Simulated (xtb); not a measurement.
# InCl2O (SMILES [O][In]([Cl])[Cl]): a chain of runs, part 2 of 3

xtb 6.7.1 later snapshot. The steps go on from the part before.

## 3. C2H3NO: a structure relaxation at GFN1-xTB (run 2)

File xcontrol:

```
$chrg 0
$spin 0
$end
```

File coord:

```
$coord
     -1.805123086026      0.610759483479     -0.607206798365  c
     -0.788337047410      0.946412637735      1.565940450432  n
      1.361320905658     -0.435203926501      0.526723362717  c
      0.018651596850     -0.689636651921     -1.834867375228  o
     -3.594599239741      1.144701599992     -1.400646106311  h
      1.727058499818     -2.251948828194      1.417861511307  h
      3.081028370851      0.674915685410      0.332194955448  h
$end
```

Launch:

```bash
$ xtb coord --input xcontrol --opt tight --gfn 1 > out.txt 2> xtb.err
```

The program printed:

```text
* xtb version 6.7.1
   ID    Z sym.   atoms
    1    6 c      1, 3
    2    7 n      2
    3    8 o      4
    4    1 h      5-7

           -------------------------------------------------
          |                Calculation Setup                |
           -------------------------------------------------

          program call               : xtb coord --input xcontrol --opt tight --gfn 1
          coordinate file            : coord
          omp threads                :                     1

           -------------------------------------------------
          |                 G F N 1 - x T B                 |
           -------------------------------------------------

      * Hamiltonian:
        H0-scaling (s, p, d)           1.850000    2.250000    2.000000
        zeta-weighting                 0.000000
      * Dispersion:
        s8                             2.400000
        a1                             0.630000
        a2                             5.000000
        s9                             0.000000
      * Repulsion:
        kExp                           1.500000
        rExp                           1.000000
      * Coulomb:
        alpha                          2.000000
        third order                    atomic
        anisotropic                    false
      * Halogen bond correction:
        rad-scale                      1.300000
        damping                        0.440000

          ...................................................
          :                      SETUP                      :
          :.................................................:
          :  # basis functions                  22          :
          :  # atomic orbitals                  22          :
          :  # shells                           14          :
          :  # electrons                        22          :
          :  # halogen bonds                     0          :
          :  max. iterations                   250          :
          :  Hamiltonian                  GFN1-xTB          :
          :  restarted?                      false          :
          :  GBSA solvation                  false          :
          :  PC potential                    false          :
          :  electronic temp.          300.0000000     K    :
          :  accuracy                    1.0000000          :
          :  -> integral cutoff          0.2500000E+02      :
          :  -> integral neglect         0.1000000E-07      :
          :  -> SCF convergence          0.1000000E-05 Eh   :
          :  -> wf. convergence          0.2000000E-04 e    :
          :  Broyden damping             0.4000000          :
          :  net charge                          0          :
          :  unpaired electrons                  0          :
          ...................................................

 iter      E             dE          RMSdq      gap      omega  full diag
   1    -13.7469144 -0.137469E+02  0.768E+00    5.45       0.0  T
   2    -13.7925766 -0.456622E-01  0.464E+00    4.93       1.0  T
   3    -13.7902724  0.230422E-02  0.184E+00    5.26       1.0  T
[... 6 lines of this table left out ...]
  10    -13.7953421 -0.991207E-12  0.280E-07    5.09  100000.0  T

   *** convergence criteria satisfied after 10 iterations ***

         #    Occupation            Energy/Eh            Energy/eV
      -------------------------------------------------------------
         1        2.0000           -0.8257400             -22.4695
       ...           ...                  ...                  ...
         5        2.0000           -0.6238294             -16.9753
         6        2.0000           -0.6077594             -16.5380
         7        2.0000           -0.6044461             -16.4478
[... 8 lines of this table left out ...]
        16                         -0.0261697              -0.7121
       ...                                ...                  ...
        22                          0.6590745              17.9343
      -------------------------------------------------------------
                  HL-Gap            0.1871486 Eh            5.0926 eV
             Fermi-level           -0.3561733 Eh           -9.6920 eV

 SCC (total)                   0 d,  0 h,  0 min,  0.003 sec
 SCC setup                      ...        0 min,  0.000 sec (  1.647%)
 Dispersion                     ...        0 min,  0.000 sec (  0.830%)
 classical contributions        ...        0 min,  0.000 sec (  0.148%)
 integral evaluation            ...        0 min,  0.001 sec ( 21.280%)
 iterations                     ...        0 min,  0.001 sec ( 37.373%)
 molecular gradient             ...        0 min,  0.001 sec ( 35.431%)
 printout                       ...        0 min,  0.000 sec (  3.004%)

[... 3 lines left out ...]
         :: total energy             -13.677761437510 Eh    ::
[... 31 lines left out ...]
          :   energy convergence         0.1000000E-05 Eh   :
          :   grad. convergence          0.8000000E-03 Eh/α :
[... 26 lines left out ...]
 * total energy  :   -13.6777614 Eh     change        0.5329071E-14 Eh
[... 17 lines left out ...]
 * total energy  :   -13.6778762 Eh     change       -0.1147352E-03 Eh
[... 17 lines left out ...]
 * total energy  :   -13.6778984 Eh     change       -0.2223201E-04 Eh
[... 17 lines left out ...]
 * total energy  :   -13.6779039 Eh     change       -0.5523596E-05 Eh
[... 16 lines left out ...]
 * total energy  :   -13.6779047 Eh     change       -0.8156786E-06 Eh
[... 4 lines left out ...]
   *** GEOMETRY OPTIMIZATION CONVERGED AFTER 5 ITERATIONS ***
[... 2 lines left out ...]
 total energy gain   :        -0.0001433 Eh       -0.0899 kcal/mol
[... 15 lines left out ...]
 final structure:
[... 37 lines left out ...]
          |                Final Singlepoint                |
[... 19 lines left out ...]
          :  -> SCF convergence          0.1000000E-05 Eh   :
          :  -> wf. convergence          0.2000000E-04 e    :
[... 5 lines left out ...]
 iter      E             dE          RMSdq      gap      omega  full diag
   1    -13.7927689 -0.137928E+02  0.206E-06    5.05       0.0  T
   2    -13.7927689 -0.710543E-14  0.694E-07    5.05   54445.1  T
   3    -13.7927689  0.532907E-14  0.402E-07    5.05   93926.0  T

   *** convergence criteria satisfied after 3 iterations ***

         #    Occupation            Energy/Eh            Energy/eV
      -------------------------------------------------------------
         1        2.0000           -0.8251451             -22.4533
       ...           ...                  ...                  ...
         5        2.0000           -0.6233694             -16.9627
         6        2.0000           -0.6067369             -16.5102
         7        2.0000           -0.6034980             -16.4220
[... 8 lines of this table left out ...]
        16                         -0.0284197              -0.7733
       ...                                ...                  ...
        22                          0.6566127              17.8673
      -------------------------------------------------------------
                  HL-Gap            0.1856126 Eh            5.0508 eV
             Fermi-level           -0.3560893 Eh           -9.6897 eV

 SCC (total)                   0 d,  0 h,  0 min,  0.002 sec
 SCC setup                      ...        0 min,  0.000 sec (  1.528%)
 Dispersion                     ...        0 min,  0.000 sec (  0.516%)
 classical contributions        ...        0 min,  0.000 sec (  0.207%)
 integral evaluation            ...        0 min,  0.001 sec ( 31.187%)
 iterations                     ...        0 min,  0.000 sec ( 11.571%)
 molecular gradient             ...        0 min,  0.001 sec ( 51.602%)
 printout                       ...        0 min,  0.000 sec (  2.987%)

         :::::::::::::::::::::::::::::::::::::::::::::::::::::
         ::                     SUMMARY                     ::
         :::::::::::::::::::::::::::::::::::::::::::::::::::::
         :: total energy             -13.677904743995 Eh    ::
         :: gradient norm              0.000260973109 Eh/a0 ::
         :: HOMO-LUMO gap              5.050775969250 eV    ::
         ::.................................................::
         :: SCC energy               -13.792768850164 Eh    ::
         :: -> electrostatic           0.057719656313 Eh    ::
         :: repulsion energy           0.116294987096 Eh    ::
         :: dispersion energy         -0.001430880927 Eh    ::
         :: halogen bond corr.         0.000000000000 Eh    ::
         :: add. restraining           0.000000000000 Eh    ::
         :: total charge              -0.000000000000 e     ::
         :::::::::::::::::::::::::::::::::::::::::::::::::::::

           -------------------------------------------------
          |                Property Printout                |
           -------------------------------------------------

    * Orbital Energies and Occupations

         #    Occupation            Energy/Eh            Energy/eV
      -------------------------------------------------------------
         1        2.0000           -0.8251451             -22.4533
         2        2.0000           -0.7650366             -20.8177
         3        2.0000           -0.6902703             -18.7832
[... 18 lines of this table left out ...]
        22                          0.6566127              17.8673
      -------------------------------------------------------------
                  HL-Gap            0.1856126 Eh            5.0508 eV
             Fermi-level           -0.3560893 Eh           -9.6897 eV

  Mulliken/CM5 charges         n(s)   n(p)   n(d)
     1      0.38697  0.44752   0.990  2.623  0.000
     2     -0.41616 -0.59517   1.597  3.819  0.000
     3      0.30858  0.28822   0.993  2.698  0.000
     4     -0.42845 -0.49621   1.719  4.710  0.000
     5      0.04514  0.11331   0.955  0.000  0.000
     6      0.05196  0.12117   0.948  0.000  0.000
     7      0.05196  0.12117   0.948  0.000  0.000

Wiberg/Mayer (AO) data.
largest (>0.10) Wiberg bond orders for each atom

 ---------------------------------------------------------------------------
     #   Z sym  total        # sym  WBO       # sym  WBO       # sym  WBO
 ---------------------------------------------------------------------------
     1   6      3.883 --     2      1.777     4      1.068     5      0.964
     2   7      2.958 --     1      1.777     3      1.002     4      0.146
     3   6      3.878 --     2      1.002     7      0.967     6      0.967
                             4      0.907
     4   8      2.146 --     1      1.068     3      0.907     2      0.146
     5   1      1.007 --     1      0.964
     6   1      1.013 --     3      0.967
     7   1      1.013 --     3      0.967
 ---------------------------------------------------------------------------

Topologies differ in total number of bonds
Writing topology from bond orders to xtbtopo.mol

 dipole moment from electron density (au)
     X       Y       Z
   0.1666  -0.1778  -0.2697  total (Debye):    0.924

           -------------------------------------------------
          |                Geometry Summary                 |
           -------------------------------------------------

      molecular mass/u    :       57.0514022
   center of mass at/Å    :       -0.1366317       0.0368828      -0.0713202
  moments of inertia/u·Å² :        0.3151122E+02   0.3314092E+02   0.6132962E+02
rotational constants/cm⁻¹ :        0.5349724E+00   0.5086653E+00   0.2748693E+00

 * 7 selected distances

     #   Z          #   Z                                           value/Å
     1   6          2   7                                         1.2838701
     2   7          3   6                                         1.4640979 (max)
     1   6          4   8                                         1.3542170
     3   6          4   8                                         1.4432786
     1   6          5   1                                         1.0805715 (min)
     3   6          6   1                                         1.0905293
     3   6          7   1                                         1.0905076

 * 3 distinct bonds (by element types)

   Z      Z             #   av. dist./Å        max./Å        min./Å
   1 H    6 C           3     1.0872028     1.0905293     1.0805715
   6 C    7 N           2     1.3739840     1.4640979     1.2838701
   6 C    8 O           2     1.3987478     1.4432786     1.3542170

optimized geometry written to: xtbopt.coord

           -------------------------------------------------
          | TOTAL ENERGY              -13.677904743995 Eh   |
          | GRADIENT NORM               0.000260973109 Eh/α |
          | HOMO-LUMO GAP               5.050775969250 eV   |
           -------------------------------------------------

------------------------------------------------------------------------
------------------------------------------------------------------------
 total:
 * wall-time:     0 d,  0 h,  0 min,  0.020 sec
 *  cpu-time:     0 d,  0 h,  0 min,  0.020 sec
 * ratio c/w:     1.000 speedup
 SCF:
 * wall-time:     0 d,  0 h,  0 min,  0.003 sec
 *  cpu-time:     0 d,  0 h,  0 min,  0.003 sec
 * ratio c/w:     1.000 speedup
 ANC optimizer:
 * wall-time:     0 d,  0 h,  0 min,  0.013 sec
 *  cpu-time:     0 d,  0 h,  0 min,  0.013 sec
 * ratio c/w:     1.000 speedup
```

Standard error:

```text
normal termination of xtb
```

Wall time 0.03 s (1 thread of Arm Neoverse V2, shared host).

Steps, from the record of the run:

| step | energy from the first frame kept (eV) |
| --- | --- |
| 0 | 0.0000 |
| 1 | -0.0031 |
| 2 | -0.0037 |
| 3 | -0.0039 |
| 4 | -0.0039 |

After the run. Bond lengths: C1–N2 1.284 Å, N2–C3 1.464 Å, C1–O4 1.354 Å, C3–O4 1.443 Å, C1–H5 1.081 Å, C3–H6 1.091 Å, C3–H7 1.091 Å. Some angles: C1–N2–C3 85.6°, N2–C1–O4 101.3°, N2–C3–O4 89.1°, C1–O4–C3 84.0°, N2–C1–H5 134.5°, O4–C1–H5 124.2°, N2–C3–H6 114.2°, N2–C3–H7 114.2°, O4–C3–H6 112.3°, O4–C3–H7 112.3°.

(Continued in part 3 of 3.)
